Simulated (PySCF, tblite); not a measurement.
# C6H14BNO: geometry, infrared bands and NMR shifts

What infrared bands and NMR shifts should C6H14BNO (`C#C[B@@-](O)([NH2+]C)C(C)C`) show?

Computed with tblite 0.8.0 and PySCF 2.14.0, with density-fitted response routines of our own, on a single molecule in the gas phase. Atoms count from 0, in the outputs and in this text.

**1. Starting geometry**

23 atoms, charge 0, multiplicity 1; geometry from: force field or distance geometry start.

Bonds of the start (Å): C0–C1 1.20, C1–B2 1.56, B2–O3 1.49, B2–N4 1.56, N4–C5 1.46, B2–C6 1.65, C6–C7 1.53, C6–C8 1.54, C0–H9 1.06, O3–H10 0.98, N4–H11 1.05, N4–H12 1.05, C5–H13 1.12, C5–H14 1.12, C5–H15 1.10, C6–H16 1.11, C7–H17 1.11, C7–H18 1.11, C7–H19 1.11, C8–H20 1.10, C8–H21 1.11, C8–H22 1.11.

**2. Optimising the geometry with GFN2-xTB**

What the job is given:

```
{"job": {"kind": "relax", "xc": "GFN2-xTB", "basis": "xTB"}, "charge": 0, "multiplicity": 1}
C      0.817800     2.946400     0.340700
C      0.614300     1.794900     0.060700
B      0.382000     0.286000    -0.276000
O      0.994400     0.009400    -1.602700
N      1.023800    -0.614800     0.821000
C      2.487100    -0.577700     0.785000
C     -1.249100     0.030900    -0.375700
C     -1.586300    -1.315900    -1.020000
C     -1.945400     0.143400     0.991600
H      0.971800     3.965500     0.584200
H      0.559300     0.596400    -2.260400
H      0.723200    -1.608500     0.679500
H      0.706200    -0.302200     1.772600
H      2.898300    -1.207900     1.607800
H      2.866900     0.466600     0.938800
H      2.880700    -0.982000    -0.158400
H     -1.670000     0.825000    -1.025000
H     -1.142000    -1.402200    -2.035700
H     -1.238900    -2.167400    -0.398600
H     -2.688100    -1.411900    -1.136700
H     -1.653100    -0.674400     1.672100
H     -1.711900     1.119900     1.475500
H     -3.045800     0.107600     0.866500
```

Launch:

```sh
OMP_NUM_THREADS=1 python probes_run.py task.json out
```

This one command runs all jobs of the session in turn.

Log:

```text
step      E/eV     max force
  0    -765.74598    2.134
  1    -765.92966    1.160
  2    -765.99870    0.763
  3    -766.00445    2.303
  4    -766.03204    0.364
  5    -766.04211    0.407
  6    -766.05730    0.321
  7    -766.06436    0.272
  8    -766.07306    0.266
  9    -766.07851    0.210
 10    -766.08276    0.162
 11    -766.08623    0.223
 12    -766.08958    0.200
 13    -766.09237    0.133
 14    -766.09489    0.132
 15    -766.09728    0.144
 16    -766.09938    0.158
 17    -766.10086    0.104
 18    -766.10186    0.078
 19    -766.10275    0.087
 20    -766.10368    0.112
 21    -766.10458    0.100
 22    -766.10545    0.071
 23    -766.10632    0.075
 24    -766.10712    0.071
 25    -766.10774    0.062
 26    -766.10820    0.047
 27    -766.10869    0.057
 28    -766.10927    0.067
 29    -766.10989    0.076
 30    -766.11045    0.058
 31    -766.11104    0.066
 32    -766.11174    0.071
 33    -766.11257    0.080
 34    -766.11338    0.070
 35    -766.11407    0.068
 36    -766.11475    0.074
 37    -766.11555    0.068
 38    -766.11633    0.063
 39    -766.11690    0.053
 40    -766.11735    0.064
 41    -766.11779    0.066
 42    -766.11835    0.063
 43    -766.11902    0.057
 44    -766.11972    0.049
 45    -766.12038    0.087
 46    -766.12100    0.098
 47    -766.12162    0.058
 48    -766.12238    0.051
 49    -766.12352    0.058
 50    -766.12409    0.067
 51    -766.12490    0.069
 52    -766.12546    0.065
 53    -766.12608    0.062
 54    -766.12668    0.083
 55    -766.12732    0.054
 56    -766.12798    0.080
 57    -766.12886    0.060
 58    -766.13000    0.087
 59    -766.13131    0.091
 60    -766.13229    0.109
 61    -766.13311    0.155
 62    -766.13423    0.074
 63    -766.13594    0.152
 64    -766.13726    0.128
 65    -766.13836    0.122
 66    -766.13886    0.045
 67    -766.13917    0.049
 68    -766.13939    0.030
 69    -766.13972    0.038
 70    -766.13996    0.034
 71    -766.14028    0.046
 72    -766.14054    0.050
 73    -766.14091    0.055
 74    -766.14137    0.058
 75    -766.14196    0.052
 76    -766.14253    0.066
 77    -766.14291    0.085
 78    -766.14306    0.189
 79    -766.14372    0.047
 80    -766.14411    0.034
 81    -766.14496    0.051
 82    -766.14530    0.072
 83    -766.14596    0.054
 84    -766.14667    0.068
 85    -766.14748    0.122
 86    -766.14280    0.700
 87    -766.14845    0.076
 88    -766.14903    0.065
 89    -766.15086    0.357
 90    -766.15205    0.097
 91    -766.15280    0.068
 92    -766.15476    0.072
 93    -766.15548    0.104
 94    -766.15694    0.137
 95    -766.15820    0.093
 96    -766.15942    0.111
 97    -766.16009    0.067
 98    -766.16066    0.080
 99    -766.16117    0.065
100    -766.16181    0.036
101    -766.16208    0.030
102    -766.16234    0.029
103    -766.16250    0.028
104    -766.16268    0.021
105    -766.16282    0.030
106    -766.16290    0.046
107    -766.16296    0.053
108    -766.16302    0.023
109    -766.16311    0.027
110    -766.16319    0.032
111    -766.16327    0.022
112    -766.16335    0.022
113    -766.16351    0.049
114    -766.16375    0.072
115    -766.16406    0.070
116    -766.16439    0.038
117    -766.16467    0.033
118    -766.16494    0.049
119    -766.16522    0.064
120    -766.16547    0.047
121    -766.16567    0.032
122    -766.16581    0.022
123    -766.16591    0.029
124    -766.16598    0.020
125    -766.16604    0.016
126    -766.16610    0.015
127    -766.16614    0.026
128    -766.16617    0.018
129    -766.16619    0.020
130    -766.16622    0.018
131    -766.16625    0.021
132    -766.16629    0.018
133    -766.16633    0.015
134    -766.16637    0.012
135    -766.16640    0.021
136    -766.16644    0.022
137    -766.16648    0.015
138    -766.16651    0.014
139    -766.16655    0.012
140    -766.16657    0.012
141    -766.16659    0.011
142    -766.16661    0.012
143    -766.16663    0.012
144    -766.16665    0.012
145    -766.16667    0.010
```

Step by step: (not every step is listed)

| step | energy from step 0 (eV) | largest force (eV/Å) |
| --- | --- | --- |
| 0 | 0.0000 | 2.1335 |
| 1 | -0.1837 | 1.1601 |
| 2 | -0.2527 | 0.7635 |
| 3 | -0.2585 | 2.3027 |
| 4 | -0.2861 | 0.3643 |
| 5 | -0.2961 | 0.4070 |
| 6 | -0.3113 | 0.3210 |
| 7 | -0.3184 | 0.2716 |
| 8 | -0.3271 | 0.2658 |
| 21 | -0.3586 | 0.0997 |
| 34 | -0.3674 | 0.0702 |
| 47 | -0.3756 | 0.0577 |
| 60 | -0.3863 | 0.1089 |
| 73 | -0.3949 | 0.0548 |
| 86 | -0.3968 | 0.7002 |
| 99 | -0.4152 | 0.0654 |
| 112 | -0.4174 | 0.0222 |
| 125 | -0.4201 | 0.0162 |
| 138 | -0.4205 | 0.0140 |
| 140 | -0.4206 | 0.0124 |
| 141 | -0.4206 | 0.0112 |
| 142 | -0.4206 | 0.0119 |
| 143 | -0.4207 | 0.0121 |
| 144 | -0.4207 | 0.0122 |
| 145 | -0.4207 | 0.0101 |

Distances of close pairs at the start and the end, largest changes first:

| bond | before (Å) | after (Å) | change (Å) |
| --- | --- | --- | --- |
| B2–N4 | 1.558 | 1.754 | +0.196 |
| B2–O3 | 1.487 | 1.424 | -0.063 |
| N4–H12 | 1.051 | 1.015 | -0.036 |
| C5–H14 | 1.122 | 1.089 | -0.033 |
| N4–H11 | 1.048 | 1.016 | -0.032 |
| O3–H10 | 0.983 | 0.955 | -0.029 |
| C8–H21 | 1.115 | 1.088 | -0.027 |
| C7–H17 | 1.112 | 1.086 | -0.026 |

The end geometry stands in the next job.

**3. Harmonic vibrations with GFN2-xTB**

What the job is given:

```
{"job": {"kind": "ir", "xc": "GFN2-xTB", "basis": "xTB"}, "charge": 0, "multiplicity": 1}
C      0.886125     2.899376     0.430831
C      0.587414     1.799073     0.050739
B      0.233333     0.387128    -0.505224
O      0.793803     0.041524    -1.768330
N      1.028097    -0.693385     0.624345
C      2.464133    -0.496574     0.773136
C     -1.356385     0.004955    -0.387060
C     -1.666855    -1.419992    -0.854562
C     -1.966070     0.243534     0.997790
H      1.123782     3.865908     0.774736
H      1.500658     0.626955    -2.030701
H      0.820984    -1.612841     0.246029
H      0.544323    -0.572822     1.508472
H      2.902988    -1.190724     1.493616
H      2.643821     0.526586     1.099814
H      2.940632    -0.639420    -0.194856
H     -1.873325     0.680857    -1.077355
H     -1.179169    -1.606913    -1.807227
H     -1.318920    -2.159738    -0.132013
H     -2.739520    -1.565542    -0.979022
H     -1.604315    -0.483776     1.726840
H     -1.719014     1.240737     1.355800
H     -3.051275     0.152078     0.961028
```

Log:

```text
mode    cm-1     km/mol
  1      50.3      2.02
  2      56.0      0.04
  3     102.1      0.31
  4     114.3      3.20
  5     153.7      1.16
  6     189.7      7.94
  7     194.6      2.47
  8     222.5      1.08
  9     235.4      1.70
 10     247.4      0.79
 11     290.7      8.20
 12     321.2     10.47
 13     333.7     14.42
 14     376.7      2.01
 15     407.1     55.87
 16     436.6     30.24
 17     461.5     24.88
 18     526.6     67.94
 19     646.0     42.44
 20     670.7     11.60
 21     685.8     17.50
 22     713.3    220.26
 23     872.5     90.34
 24     937.8      1.47
 25     953.1     19.23
 26     954.7     33.39
 27     990.8      8.59
 28    1024.0    130.87
 29    1046.4    110.39
 30    1070.6    111.01
 31    1105.2     19.78
 32    1109.9    108.89
 33    1140.8     21.24
 34    1180.3     58.18
 35    1186.2     19.76
 36    1253.8      0.53
 37    1297.8      5.92
 38    1318.4      0.21
 39    1401.7      0.33
 40    1404.8      2.68
 41    1415.7      1.04
 42    1471.6      3.61
 43    1484.6     24.69
 44    1493.4     28.92
 45    1505.2      0.41
 46    1516.3      5.67
 47    1521.0      2.25
 48    1528.8      7.59
 49    2224.1      2.07
 50    2934.0     29.62
 51    2971.3     17.60
 52    2975.7     53.66
 53    2980.1    181.05
 54    3000.4      3.93
 55    3005.8    122.50
 56    3030.2     37.49
 57    3035.4     10.31
 58    3041.6     10.40
 59    3048.3     27.61
 60    3341.5     13.93
 61    3381.7     11.04
 62    3400.1     10.14
 63    3669.0      3.60
```

The strongest bands and the atoms that carry them (share of the mass-weighted mode):

| cm⁻¹ | km/mol | atoms |
| --- | --- | --- |
| 713 | 220.3 | H9 32 %, B2 27 %, O3 12 % |
| 872 | 90.3 | B2 34 %, H10 25 % |
| 1024 | 130.9 | H11 26 %, H12 25 %, H13 21 % |
| 1046 | 110.4 | B2 37 %, H16 11 % |
| 1071 | 111.0 | B2 31 %, H16 15 % |
| 1110 | 108.9 | H10 27 %, B2 23 %, N4 14 %, C5 11 % |
| 2980 | 181.1 | H18 64 %, H20 18 % |
| 3006 | 122.5 | H22 49 %, H19 36 % |

**4. Nuclear shieldings: PBE0/pcSseg-1**

Same as in step 3 but for these lines:

```diff
@@ -1,2 +1,2 @@
-{"job": {"kind": "ir", "xc": "GFN2-xTB", "basis": "xTB"}, "charge": 0, "multiplicity": 1}
+{"job": {"kind": "nmr", "xc": "PBE0", "basis": "pcSseg-1"}, "charge": 0, "multiplicity": 1}
 C      0.886125     2.899376     0.430831
```

Level: GIAO PBE0/pcSseg-1 NMR shielding, non-relativistic, gas phase.

Log:

```text
coarse grid: 18432 points
cycle   1  E = -391.1633353702  dE =  9.087e-01  |g| = 8.449e-01  |ddm| = 4.078e+00
cycle   2  E = -391.0184086061  dE =  1.449e-01  |g| = 1.209e+00  |ddm| = 2.207e+00
cycle   3  E = -391.3162856618  dE = -2.979e-01  |g| = 1.870e-01  |ddm| = 1.447e+00
cycle   4  E = -391.3233203537  dE = -7.035e-03  |g| = 7.489e-02  |ddm| = 1.948e-01
cycle   5  E = -391.3243126706  dE = -9.923e-04  |g| = 3.983e-02  |ddm| = 7.326e-02
cycle   6  E = -391.3246860842  dE = -3.734e-04  |g| = 5.006e-03  |ddm| = 3.450e-02
cycle   7  E = -391.3246915467  dE = -5.462e-06  |g| = 1.614e-03  |ddm| = 5.984e-03
final grid: 175864 points
cycle   8  E = -391.3851348027  dE = -8.175e-05  |g| = 1.125e-02  |ddm| = 4.688e-02
cycle   9  E = -391.3851196829  dE =  1.512e-05  |g| = 1.400e-02  |ddm| = 2.158e-02
cycle  10  E = -391.3851651003  dE = -4.542e-05  |g| = 1.823e-03  |ddm| = 1.271e-02
cycle  11  E = -391.3851657173  dE = -6.169e-07  |g| = 5.594e-04  |ddm| = 1.650e-03
cycle  12  E = -391.3851657733  dE = -5.600e-08  |g| = 2.909e-04  |ddm| = 5.578e-04
cycle  13  E = -391.3851657934  dE = -2.015e-08  |g| = 5.892e-05  |ddm| = 2.477e-04
cycle  14  E = -391.3851657942  dE = -7.177e-10  |g| = 1.507e-05  |ddm| = 6.295e-05
converged SCF energy = -391.3851657942

GIAO shielding tensors (ppm)
atom      isotropic    diamagn.    paramagn.     s11        s22        s33       span
  0 C       94.927     263.319    -168.393     18.584     22.803    243.394    224.810
  1 C       86.591     262.224    -175.632    -21.272    -12.523    293.569    314.842
  2 B      103.148     185.146     -81.998     92.549    105.965    110.930     18.381
  3 O      282.665     384.126    -101.462    258.394    275.715    313.885     55.491
  4 N      212.218     325.213    -112.995    184.067    214.544    238.044     53.976
  5 C      160.778     242.452     -81.674    143.006    151.812    187.516     44.510
  6 C      163.290     249.216     -85.926    155.298    164.797    169.777     14.479
  7 C      168.619     248.268     -79.649    155.846    162.487    187.525     31.680
  8 C      163.926     248.684     -84.759    150.311    155.603    185.862     35.551
  9 H       30.032      34.985      -4.953     24.725     25.041     40.329     15.604
 10 H       30.354      31.375      -1.020     22.977     26.192     41.894     18.917
 11 H       29.630      34.443      -4.813     21.814     29.197     37.879     16.066
 12 H       29.581      35.083      -5.502     21.839     28.815     38.089     16.250
 13 H       29.370      26.482       2.888     23.987     27.003     37.121     13.134
 14 H       28.569      28.646      -0.076     22.837     29.114     33.756     10.919
 15 H       29.156      28.237       0.919     24.318     28.090     35.062     10.744
 16 H       30.905      32.760      -1.855     27.630     28.708     36.377      8.747
 17 H       29.922      30.657      -0.735     24.356     29.357     36.053     11.698
 18 H       31.911      32.242      -0.331     27.678     31.312     36.743      9.065
 19 H       30.579      29.828       0.751     25.991     27.810     37.935     11.944
 20 H       31.823      32.598      -0.775     28.079     31.153     36.236      8.157
 21 H       29.947      31.470      -1.523     24.666     29.603     35.571     10.905
 22 H       30.441      30.196       0.244     26.096     27.609     37.618     11.522
```

Wall time 91 s (1 thread of Arm Neoverse N1, shared host); peak memory 1.1 GiB.

Shifts follow as δ = σ(reference) − σ, with reference shieldings (ppm) from runs at the same level and on the same kind of geometry: ¹H TMS 31.72, ¹³C TMS 186.9, ¹⁵N NH3 267.7, ¹⁷O H2O 336.1, ¹¹B BF3·OEt2 100.1. The references are single molecules in the gas phase, so shifts against H2O, NH3, PH3, H3PO4 or CFCl3 are not on the usual liquid scales and can be off by tens of ppm. Atoms listed in one row are averaged.

| atoms | environment | σ (ppm) | δ (ppm) | δ scaled to CDCl3 |
| --- | --- | --- | --- | --- |
| C1 | alkyne carbon | 86.6 | 100.3 | 96.0 |
| C0 | terminal alkyne carbon | 94.9 | 92.0 | 87.9 |
| C5 | methyl carbon bonded to N | 160.8 | 26.1 | 23.6 |
| C6 | sp3 CH bonded to B | 163.3 | 23.6 | 21.2 |
| C8 | methyl carbon | 163.9 | 23.0 | 20.5 |
| C7 | methyl carbon | 168.6 | 18.3 | 16.0 |
| H13, H14, H15 | hydrogen on a methyl carbon bonded to N | 29.03 | 2.68 | 2.64 |
| H12 | hydrogen on a donor nitrogen of a Lewis adduct | 29.58 | 2.14 | – |
| H11 | hydrogen on a donor nitrogen of a Lewis adduct | 29.63 | 2.09 | – |
| H9 | hydrogen on a terminal alkyne carbon | 30.03 | 1.68 | 1.69 |
| H10 | hydrogen on an oxygen bonded to B | 30.35 | 1.36 | – |
| H20, H21, H22 | hydrogen on a methyl carbon | 30.74 | 0.98 | 1.03 |
| H17, H18, H19 | hydrogen on a methyl carbon | 30.80 | 0.91 | 0.97 |
| H16 | hydrogen on an sp3 CH bonded to B | 30.91 | 0.81 | 0.87 |
| B2 | boron bonded to 2 C, N, O | 103.1 | -3.1 | – |
| O3 | oxygen bonded to B, H | 282.7 | 53.4 | – |
| N4 | donor nitrogen of a Lewis adduct | 212.2 | 55.5 | – |

The scaled column applies a straight-line fit of computed shieldings to shifts measured in CDCl3 (root-mean-square error 0.16 ppm for H, 1.9 ppm for C).

The run also stored atomic charges by several schemes (e):

| atoms | Mulliken | IAO | Hirshfeld | ESP fit |
| --- | --- | --- | --- | --- |
| C0 | -0.37 | -0.27 | -0.13 | -0.35 |
| C1 | -0.08 | -0.15 | -0.12 | -0.28 |
| B2 | 0.73 | 0.24 | 0.13 | 0.36 |
| O3 | -0.47 | -0.62 | -0.29 | -0.77 |
| N4 | -0.47 | -0.32 | -0.06 | -0.18 |
| C5 | -0.13 | -0.31 | -0.05 | -0.24 |
| C6 | -0.55 | -0.23 | -0.10 | 0.34 |
| C7 | -0.24 | -0.41 | -0.13 | -0.44 |
| C8 | -0.24 | -0.41 | -0.13 | -0.41 |

Mayer bond orders: C0–C1 2.58, C1–B2 0.83, B2–O3 1.11, B2–N4 0.40, N4–C5 0.97, B2–C6 0.83, C6–C7 1.05, C6–C8 1.04.

**5. Outcome**

| quantity | value |
| --- | --- |
| strongest single infrared mode (GFN2-xTB) | 713 cm⁻¹, 220 km/mol |
| zero-point energy (GFN2-xTB) | 122.5 kcal/mol |
| ¹³C shifts against TMS (PBE0/pcSseg-1) | 100.3, 92.0, 26.1, 23.6, 23.0, 18.3 ppm |
| ¹H shifts against TMS (PBE0/pcSseg-1, means over atoms taken as alike) | 2.68, 2.14, 2.09, 1.68, 1.36, 0.98, 0.91, 0.81 ppm |
| ¹¹B shifts against BF3·OEt2 (PBE0/pcSseg-1) | -3.1 ppm |
| ¹⁷O shifts against H2O (PBE0/pcSseg-1) | 53.4 ppm |
| ¹⁵N shifts against NH3 (PBE0/pcSseg-1) | 55.5 ppm |

**Reading.** The optimisation took 145 steps and gained 0.421 eV; among the close pairs (by a distance rule), B2–N4 changed most, from 1.558 to 1.754 Å. No mode is imaginary among the 63: a minimum at this level. The strongest single mode, at 713 cm⁻¹, is carried by H9, B2, O3. Unscaled tight-binding wavenumbers are off by several per cent, some by more. Its intensities can rank the bands wrongly. H13, H14, H15 (mean) (hydrogen on a methyl carbon bonded to N) lies farthest downfield among hydrogen, at 2.68 ppm; its carbon carries N, which withdraws density. At PBE0/pcSseg-1: The widest tensor belongs to C1: span 315 ppm, with a paramagnetic part of -176 ppm.
